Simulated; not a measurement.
# TiAl2C2: what a guessed cell relaxes into, part 3 of 3

Where does this trial cell of TiAl2C2 go when cell and atoms are let free?

DFT PBE, scalar-relativistic, plane waves, PAW. Earlier steps stand in the parts before.

## (4) Spin check on a coarse mesh

input.yaml reads:

```yaml
crystal:
  lattice:
    - [-1.9506656495, 1.9506656495, 3.846205934]
    - [1.9506656495, -1.9506656495, 3.846205934]
    - [1.9506656495, 1.9506656495, -3.846205934]
  atoms:
    - { symbol: Ti, position: [0.0, 0.0, 0.0], spin: 1.0 }
    - { symbol: Al, position: [0.3325616304, 0.3325616304, 0.0] }
    - { symbol: Al, position: [0.6674383696, 0.6674383696, 0.0] }
    - { symbol: C, position: [0.75, 0.25, 0.5] }
    - { symbol: C, position: [0.25, 0.75, 0.5] }
basis:
  ecutwfc: 420
kpoints:
  mp_grid: { grid: [6, 6, 6] }
hamiltonian:
  xc: pbe
scf:
  occupations: { method: gaussian, width: 0.1 }
  lower_state_search: "off"
output:
  forces: true
  stress: true
  eigenvalues: true
  populations: true
magnetization:
  spin_polarized: true
```

Run with:

```console
$ dft run input.yaml --threads 1 --pin off --max-ram 2560MiB --backend cpu --events-out ev --progress --plain --runs-dir out
```

Log, shortened:

```text
[...]
SCF converged after 16 iterations
Magnetization: 0.8875 μB (13.4438 up, 12.5562 down)
Absolute magnetization: 1.0360 μB (∫|ρ↑−ρ↓|, with the PAW one-centre terms)
Spin contamination: 0.0491 ħ² per cell (⟨S²⟩ above its minimum at these occupations)
[...]
  k-point 0 ↑: bands = ["-46.9595", "-23.2480", "-23.2204", "-23.2204", "-3.2011", "2.4749", "5.2507", "5.2507", "7.1702", "7.1875", "8.0138", "10.6912", "10.6912", "10.7530", "11.5216", "12.4583", "12.5611", "12.5611", "13.6646"]
[...]
--- Löwdin populations: 5 sites ---
  site symbol       q [e]    m [muB]
     0     Ti     11.0726     0.9280
     1     Al      2.4710    -0.0112
     2     Al      2.4710    -0.0112
     3      C      4.8943    -0.0179
     4      C      4.8943    -0.0179
  spilling = 0.007567 (of n_electrons = 26.000000)
```

Run time: 8.7 s. Hardware: 1 thread of Arm Neoverse V1, shared host; peak memory 0.36 GiB.

Per atom:

| atom | moment in the atom's sphere (μB) | Löwdin electrons |
| --- | --- | --- |
| Ti1 | 0.70 | 11.07 |
| Al2 | 0.00 | 2.47 |
| Al3 | 0.00 | 2.47 |
| C4 | -0.01 | 4.89 |
| C5 | -0.01 | 4.89 |

The Löwdin counts miss 0.20 of the 26 electrons, which the atomic orbitals do not span, so they are no charges.

The same cell is solved with trial moments on Ti. The largest site moment that stays is 0.70 μB and the cell's total 0.89 μB. The workflow keeps spin only above 0.25 μB on a site, so spin is kept from here on.

## (5) Final relaxation

The end of the coarse run is made exact in the group found at a tolerance of 0.06 Å and reduced to its primitive cell.

input.yaml, as its differences from that of step 4:

```diff
@@ -6,3 +6,3 @@
   atoms:
-    - { symbol: Ti, position: [0.0, 0.0, 0.0], spin: 1.0 }
+    - { symbol: Ti, position: [0.0, 0.0, 0.0], spin: 0.77 }
     - { symbol: Al, position: [0.3325616304, 0.3325616304, 0.0] }
@@ -14,3 +14,3 @@
 kpoints:
-  mp_grid: { grid: [6, 6, 6] }
+  mp_grid: { grid: [14, 14, 14] }
 hamiltonian:
@@ -19,3 +19,2 @@
   occupations: { method: gaussian, width: 0.1 }
-  lower_state_search: "off"
 output:
@@ -27 +26,6 @@
   spin_polarized: true
+relax:
+  adjacent_minimum: "off"
+  f_tol: 0.01
+  max_steps: 80
+  cell: { stress_tol: 0.05 }
```

Run with:

```console
$ dft run input.yaml --threads 1 --pin off --max-ram 2560MiB --backend cpu --events-out ev --progress --plain --runs-dir out
```

Log:

```text
Warning: RAYON_NUM_THREADS=1 ignored (pool sized by the plan → 1); use --threads N
Engine: dft, aarch64-unknown-linux-gnu
Pseudopotentials: kind: paw
Pseudopotential: Ti, paw, valence charge 12, recommended cutoff 420 eV (normal), Ti.paw
Pseudopotential: Al, paw, valence charge 3, recommended cutoff 420 eV (normal), Al.paw
Pseudopotential: C, paw, valence charge 4, recommended cutoff 420 eV (normal), C.paw
Functional definition: PBE
  parameter kappa = 0.804
  parameter beta = 0.06672455060314922
  exchange = pbe_x(kappa = kappa, mu = beta*pi^2/3)
  correlation = pbe_c(beta = beta)
Crystal: 5 atoms, lattice volume = 58.541 Å³
Basis set: ecut = 420 eV, 1145 PW (Γ), exchange–correlation on 64×64×64 points (8 copies of the dense FFT grid, shifted against one another)
Bands: 19, of which v1, the nominal top of the filled ones, is band 13 counted from 1 (12 counted from 0)
Symmetry: 16 space group operations
Space group: I4/mmm (ITA 139), of the structure as read, at distance tolerance 3.9e-5 Å
Magnetic group: BNS 139.531 (UNI 1191), of the structure as read, at distance tolerance 3.9e-5 Å
k-points: 244 of 2744
Non-local potential: Ti, projectors of the file, l = 0: 3, l = 1: 2, l = 2: 3, l = 3: 1
Non-local potential: Al, projectors of the file, l = 0: 2, l = 1: 2, l = 2: 1
Non-local potential: C, projectors of the file, l = 0: 2, l = 1: 2, l = 2: 1
PAW form: soft (Blöchl's): semilocal exchange-correlation on the pseudo side does not see the compensation charge
PAW one-centre angular grid: Ti, 590 points (default); XC on 64 Gauss nodes
PAW one-centre angular grid: Al, 110 points (default); XC on 64 Gauss nodes
PAW one-centre angular grid: C, 110 points (default); XC on 64 Gauss nodes
Initial density: superposition of atomic densities (chi_scale 0.1, normalization cell, long waves kept (reshape's long-wave potential 0.00 eV rms))
Starting moments: Σ|m| = 0.77 μB on 1 of 5 sites
Initial wavefunctions: pseudopotential atomic-orbital guess
Functional: x = pbe(κ = 0.804, μ = 0.2195149727645171), c = pbe(β = 0.06672455060314922)
SCF iter   1: F=—  HF=-4075.088261 eV  |F-HF|=—  |Δ(HF+E_count)|=         —  Δρ=4.44e-2 (↑4.44e-2 ↓4.42e-2)  dr2=7.73e0  dr2_m=4.54e-2  M=0.357 μB ∫|m|=0.630 μB  β_m=0.30  ethr=3.10e-3  ⟨swp⟩=6.1  Hψ=48535  notcnv=0
Mixer restart at iter 1: flushing history
preconditioner: auto → Kerker (q_TF=auto, 2.383 Å⁻¹)  [metal: Δε(μ)=0.007 eV  Ē_g=7.223 eV  σ=0.100 eV  W_gap=0.04  n_scr=14 (ndim 8)  ℏωp=20.6 eV  f_vac=0.000  D(μ)=2.31/eV (n_scr^D=14)]
spin=Collinear: Kerker preconditioning applied to the charge; magnetization (m = ρ↑ − ρ↓) channel mixes plain (no charge-response kernel on spin).
SCF iter   2: F=—  HF=-4073.929553 eV  |F-HF|=—  |Δ(HF+E_count)|=    1.16e0  Δρ=2.32e-2 (↑2.24e-2 ↓2.32e-2)  dr2=1.95e0  dr2_m=1.12e-2  M=0.473 μB ∫|m|=0.658 μB  β_m=0.44  ethr=3.10e-3  ⟨swp⟩=2.4  Hψ=19521  notcnv=0  defer=490
SCF iter   3: F=—  HF=-4073.579630 eV  |F-HF|=—  |Δ(HF+E_count)|=   3.50e-1  Δρ=1.07e-2 (↑1.07e-2 ↓9.82e-3)  dr2=2.56e-1  dr2_m=3.04e-3  M=0.579 μB ∫|m|=0.712 μB  β_m=0.72  ethr=3.10e-3  ⟨swp⟩=2.0  Hψ=15916  notcnv=0  defer=489
SCF iter   4: F=—  HF=-4073.632984 eV  |F-HF|=—  |Δ(HF+E_count)|=         —  Δρ=3.30e-3 (↑3.30e-3 ↓3.05e-3)  dr2=1.13e-2  dr2_m=2.88e-3  M=0.671 μB ∫|m|=0.824 μB  β_m=0.72  ethr=9.84e-4  ⟨swp⟩=3.1  Hψ=21693  notcnv=0  defer=493
Mixer restart at iter 4: flushing history
SCF iter   5: F=—  HF=-4073.631069 eV  |F-HF|=—  |Δ(HF+E_count)|=   1.91e-3  Δρ=1.68e-3 (↑1.24e-3 ↓1.68e-3)  dr2=3.16e-3  dr2_m=4.66e-4  M=0.675 μB ∫|m|=0.839 μB  β_m=0.86  ethr=4.34e-5  ⟨swp⟩=2.1  Hψ=12791  notcnv=0  defer=492
SCF iter   6: F=—  HF=-4073.632307 eV  |F-HF|=—  |Δ(HF+E_count)|=   1.24e-3  Δρ=9.50e-4 (↑9.50e-4 ↓6.30e-4)  dr2=3.65e-4  dr2_m=2.25e-4  M=0.689 μB ∫|m|=0.864 μB  β_m=0.91  ethr=1.21e-5  ⟨swp⟩=2.0  Hψ=17479  notcnv=0  defer=492
SCF iter   7: F=—  HF=-4073.632266 eV  |F-HF|=—  |Δ(HF+E_count)|=   4.08e-5  Δρ=2.22e-4 (↑1.89e-4 ↓2.22e-4)  dr2=2.63e-5  dr2_m=1.69e-5  M=0.692 μB ∫|m|=0.875 μB  β_m=0.95  ethr=1.41e-6  ⟨swp⟩=2.0  Hψ=14741  notcnv=0  defer=492
SCF iter   8: F=—  HF=-4073.632235 eV  |F-HF|=—  |Δ(HF+E_count)|=   3.09e-5  Δρ=2.82e-4 (↑2.82e-4 ↓5.16e-5)  dr2=7.31e-5  dr2_m=9.16e-6  M=0.695 μB ∫|m|=0.883 μB  β_m=0.95  ethr=1.01e-7  ⟨swp⟩=2.0  Hψ=15716  notcnv=0  defer=492
SCF iter   9: F=—  HF=-4073.632242 eV  |F-HF|=—  |Δ(HF+E_count)|=   7.12e-6  Δρ=8.96e-5 (↑8.96e-5 ↓1.45e-5)  dr2=8.63e-6  dr2_m=1.14e-6  M=0.694 μB ∫|m|=0.884 μB  β_m=0.98  ethr=1.01e-7  ⟨swp⟩=2.0  Hψ=15385  notcnv=0  defer=492
SCF iter  10: F=—  HF=-4073.632242 eV  |F-HF|=—  |Δ(HF+E_count)|=   4.03e-7  Δρ=2.72e-5 (↑2.72e-5 ↓2.50e-5)  dr2=2.09e-6  dr2_m=8.44e-8  M=0.693 μB ∫|m|=0.885 μB  β_m=0.99  ethr=3.32e-8  ⟨swp⟩=2.2  Hψ=12958  notcnv=0  defer=492
SCF iter  11: F=—  HF=-4073.632242 eV  |F-HF|=—  |Δ(HF+E_count)|=   2.21e-7  Δρ=7.65e-6 (↑6.42e-6 ↓7.65e-6)  dr2=9.92e-8  dr2_m=1.27e-8  M=0.693 μB ∫|m|=0.885 μB  β_m=0.99  ethr=8.02e-9  ⟨swp⟩=1.9  Hψ=11120  notcnv=0  defer=492
SCF iter  12: F=—  HF=-4073.632242 eV  |F-HF|=—  |Δ(HF+E_count)|=   1.45e-8  Δρ=3.74e-6 (↑3.74e-6 ↓7.52e-7)  dr2=1.26e-8  dr2_m=2.26e-9  M=0.693 μB ∫|m|=0.885 μB  β_m=1.00  ethr=3.81e-10  ⟨swp⟩=2.4  Hψ=14361  notcnv=0  defer=492
SCF iter  13: F=-4073.632242 eV  HF=-4073.632242 eV  |F-HF|=8.95e-10  |Δ(HF+E_count)|=  7.86e-10  Δρ=8.60e-7 (↑8.60e-7 ↓3.72e-7)  dr2=1.04e-9  dr2_m=1.12e-10  M=0.693 μB ∫|m|=0.886 μB  ethr=4.84e-11  ⟨swp⟩=6.6  Hψ=32765  notcnv=0
SCF 1 converged in 13 iterations: F = -4073.632242 eV  dr2 = 1.04e-9
relax step   1: F+E_penalty+E_count = -4073.63224229 eV  Δ(F+E_penalty+E_count) = +0.000e0 eV  max|allowed force component| = 9.129e-2 eV/Å  Δτ_max = 0.0000 Å  P = +0.446 GPa  Ω = 58.541 Å³  (13 SCF iters, dr2 threshold 1.00e-7 eV, accepted)
[... 17 lines left out ...]
relax step   2: F+E_penalty+E_count = -4073.63427744 eV  Δ(F+E_penalty+E_count) = -2.035e-3 eV  max|allowed force component| = 4.779e-2 eV/Å  Δτ_max = 0.0033 Å  P = +0.172 GPa  Ω = 58.697 Å³  energy of the carried Pulay correction = -1.965e-4 eV  (8 SCF iters, dr2 threshold 5.00e-7 eV, accepted)
[... 13 lines left out ...]
relax step   3: F+E_penalty+E_count = -4073.63439128 eV  Δ(F+E_penalty+E_count) = -1.138e-4 eV  max|allowed force component| = 1.490e-2 eV/Å  Δτ_max = 0.0020 Å  P = +0.085 GPa  Ω = 58.727 Å³  energy of the carried Pulay correction = -2.337e-4 eV  (8 SCF iters, dr2 threshold 1.43e-7 eV, accepted)
[... 11 lines left out ...]
relax step   4: F+E_penalty+E_count = -4073.63437114 eV  Δ(F+E_penalty+E_count) = +2.014e-5 eV  max|allowed force component| = 5.009e-4 eV/Å  Δτ_max = 0.0007 Å  P = -0.017 GPa  Ω = 58.759 Å³  energy of the carried Pulay correction = -2.740e-4 eV  (6 SCF iters, dr2 threshold 3.68e-8 eV, accepted)
[... 12 lines left out ...]
relax step   5: F+E_penalty+E_count = -4073.63465301 eV  Δ(F+E_penalty+E_count) = -2.819e-4 eV  max|allowed force component| = 4.004e-4 eV/Å  Δτ_max = 0.0000 Å  P = -0.010 GPa  Ω = 58.759 Å³  stress off target by 1.68e-2 GPa  SCF on the basis re-selected at this cell (its energy is not comparable with the rows above)  (7 SCF iters)
basis re-selected at this cell: Δ(F+E_penalty+E_count) = -2.819e-4 eV, ΔP = +0.006 GPa vs the last step (what re-selecting the basis moved, of the pressure what is left beyond the Pulay correction that the steps carried, after the strain that the cell walked since its last selection, with what the two solves' SCF thresholds leave and, on support functions, any second-order correction that the steps lacked; it is no measure of the basis error at this ecutwfc). This SCF's stress stands 1.68e-2 GPa from its target on what of the cell is left free (relax.cell.stress_tol is 5.00e-2 GPa) and its largest allowed force component is 4.00e-4 eV/Å (relax.f_tol is 1.00e-2 eV/Å): within both
SCF converged after 7 iterations
Magnetization: 0.7228 μB (13.3614 up, 12.6386 down)
Absolute magnetization: 0.9286 μB (∫|ρ↑−ρ↓|, with the PAW one-centre terms)
Spin contamination: 0.0523 ħ² per cell (⟨S²⟩ above its minimum at these occupations)
Per-site moments (μB) at R_I (Å): [(0.6173880412097366, 1.0639761217034638), (-0.00429643307414217, 0.8466605568340365), (-0.0042964330741421895, 0.8466605568340367), (-0.02690886150593423, 0.8466605568340365), (-0.02690886150593423, 0.8466605568340365)]
Free energy (F): -4073.634653 eV
Harris-Foulkes:  -4073.634653 eV  (|F-HF|=2.18e-11)
Internal energy: -4073.620872 eV  (E = F + TS)
E sigma→0 (E₀):  -4073.627762 eV
Entropy (-TS):   -0.013781 eV (-2.756 meV/atom)
Fermi energy:    10.819947 eV
--- Per-component energies (eV) ---
  E_band       = -129.196823
  E_kinetic    = 496.185747
  E_local      = -1185.349202  (includes V_loc(G=0)·N_el)
  E_nonlocal   = 84.960011
  E_hartree    = 483.180217
  E_xc         = -274.317859
  E_vxc        = -300.601536  (∫ρ·V_xc dr)
  E_paw        = -2180.408044  (= ΣΔE_a)
  E_vpaw       = -190.752285  (= ΣTr[D̂ρ^β])
  E_aug_tail   = 0.000147  (compensation charges beyond the density's cutoff)
  E_ewald      = -1497.871889
  E_smearing   = -0.013781  (= −TS)
  E_closure    = 0.000000  (closes the sum)
  Σ components = -4073.634653   (vs F -4073.634653, Δ=0.00e0)
--- Forces (eV/Å), atoms counted from 1 ---
  atom   1  Ti    -0.00000000     0.00000000    -0.00000000
  atom   2  Al    -0.00000000    -0.00000000     0.00040037
  atom   3  Al     0.00000000     0.00000000    -0.00040037
  atom   4  C      0.00000000     0.00000000     0.00000000
  atom   5  C     -0.00000000     0.00000000     0.00000000
  max |Σ_I F_I| component: 6.07e-18 eV/Å
--- Stress (GPa, compression-positive) ---
       -0.016819       0.000000       0.000000
        0.000000      -0.016819      -0.000000
        0.000000      -0.000000       0.002372
  P = ⅓ Tr σ = -0.0104 GPa (-0.104 kbar)
--- Band table (eV; the first three rows and the last of 488) ---
  k-point 0 ↑: bands = ["-47.0235", "-23.2901", "-23.2901", "-23.2864", "-3.2080", "2.4757", "5.2592", "5.2592", "7.0833", "7.1095", "7.9895", "10.7073", "10.7073", "10.7105", "11.5416", "12.4564", "12.4754", "12.4754", "13.5890"]
  k-point 1 ↑: bands = ["-47.0234", "-23.2910", "-23.2909", "-23.2864", "-3.1227", "2.1911", "5.1376", "5.6728", "7.1448", "7.1739", "7.9117", "9.7086", "10.7777", "10.9240", "11.8818", "12.1107", "12.4735", "13.0290", "13.1098"]
  k-point 2 ↑: bands = ["-47.0231", "-23.2935", "-23.2930", "-23.2862", "-2.8692", "1.6213", "4.8391", "6.6224", "7.2908", "7.3006", "7.7151", "8.4177", "10.8084", "10.9483", "11.9262", "12.0020", "12.4670", "12.6092", "13.2036"]
  k-point 243 ↓: bands = ["-46.3988", "-22.7207", "-22.6399", "-22.6399", "-2.5158", "2.0301", "3.0760", "5.4057", "5.4057", "9.0787", "10.2019", "10.2019", "10.7125", "11.5576", "11.9095", "12.0989", "12.0989", "13.6745", "14.8795"]
--- Relaxed structure (4 steps of the walk, 4 accepted, 1 SCFs on fresh bases) ---
  F+E_penalty+E_count = -4073.63465301 eV   max|allowed force component| = 4.004e-4 eV/Å   (the final SCF, on the basis selected at the relaxed cell)
  cell:  # Å, volume = 58.7591 Å³
    - [-1.9485654364431584, 1.9485654364431584, 3.8688785565828323]
    - [1.9485654364431584, -1.9485654364431584, 3.8688785565828323]
    - [1.9485654364431584, 1.9485654364431584, -3.8688785565828323]
  atoms:
    - { symbol: Ti, position: [2.255109978176232e-20, 2.2551099781762348e-20, 3.8027221904124483e-35] }
    - { symbol: Al, position: [0.33334414803816476, 0.33334414803816476, -2.1117673263535753e-35] }
    - { symbol: Al, position: [0.6666558519618352, 0.6666558519618352, -1.469849199830785e-35] }
    - { symbol: C, position: [0.7499999999999999, 0.25, 0.49999999999999994] }
    - { symbol: C, position: [0.25, 0.7499999999999999, 0.49999999999999994] }
--- Löwdin populations: 5 sites ---
  site symbol       q [e]    m [muB]
     0     Ti     11.0672     0.8078
     1     Al      2.4739    -0.0134
     2     Al      2.4739    -0.0134
     3      C      4.8945    -0.0361
     4      C      4.8945    -0.0361
  spilling = 0.007537 (of n_electrons = 26.000000)
```

Wall time 3.6 min (1 thread of Arm Neoverse V1, shared host); peak memory 0.71 GiB.

Step by step:

```
step  E - E(step 1) (eV/cell)  largest force component (eV/Å)  pressure (GPa)  volume (Å³)
   1                   0.0000                          0.0913            0.45        58.54
   2                  -0.0020                          0.0478            0.17        58.70
   3                  -0.0021                          0.0149            0.08        58.73
   4                  -0.0021                          0.0005           -0.02        58.76
   5                  -0.0024                          0.0004           -0.01        58.76
```

Step 1 is the start. Step 5 repeats the geometry before it on a plane-wave basis chosen anew for that cell, so its energy need not be comparable with the rows above.

Lengths and angles in the start's conventional setting:

|  | before | after | change |
| --- | --- | --- | --- |
| a (Å) | 3.901 | 3.897 | -0.1 % |
| b (Å) | 3.901 | 3.897 | -0.1 % |
| c (Å) | 7.692 | 7.738 | +0.6 % |
| volume (Å³/atom) | 11.71 | 11.75 | +0.4 % |
| shortest distance (Å) | 2.051 | 2.053 | +0.1 % |
| space group (0.01 Å) | I4/mmm | I4/mmm | same |

Forces and stress were held to the start's 16 operations: a distortion of lower symmetry was not tested.

Site by site:

| atom | moment in the atom's sphere (μB) | Löwdin electrons |
| --- | --- | --- |
| Ti1 | 0.62 | 11.07 |
| Al2 | 0.00 | 2.47 |
| Al3 | 0.00 | 2.47 |
| C4 | -0.03 | 4.89 |
| C5 | -0.03 | 4.89 |

The Löwdin counts miss 0.20 of the 26 electrons, which the atomic orbitals do not span, so they are no charges.

## (6) Summary of results

The summary covers parts 1 to 3. Changes of volume or cell count from the first structure of part 1.

| quantity | value |
| --- | --- |
| symmetry at the end (tolerance 0.05 Å) | space group I4/mmm (No. 139) |
| conventional cell | a = 3.897 Å, b = 3.897 Å, c = 7.738 Å, α = 90.00°, β = 90.00°, γ = 90.00° |
| volume | 11.75 Å³/atom |
| energy over the elements | +0.59 eV/atom |
| gap on the mesh | none (metal) |
| total moment | 0.72 μB/cell |

In words: The space group I4/mmm (No. 139) is kept, and the volume per atom shrinks by 17.3 % from the first guess. The formation energy is positive, so the separate elements lie lower. No finished test with a distortion of lower symmetry is shown, so the end may be a saddle point. Other magnetic orders were not searched.
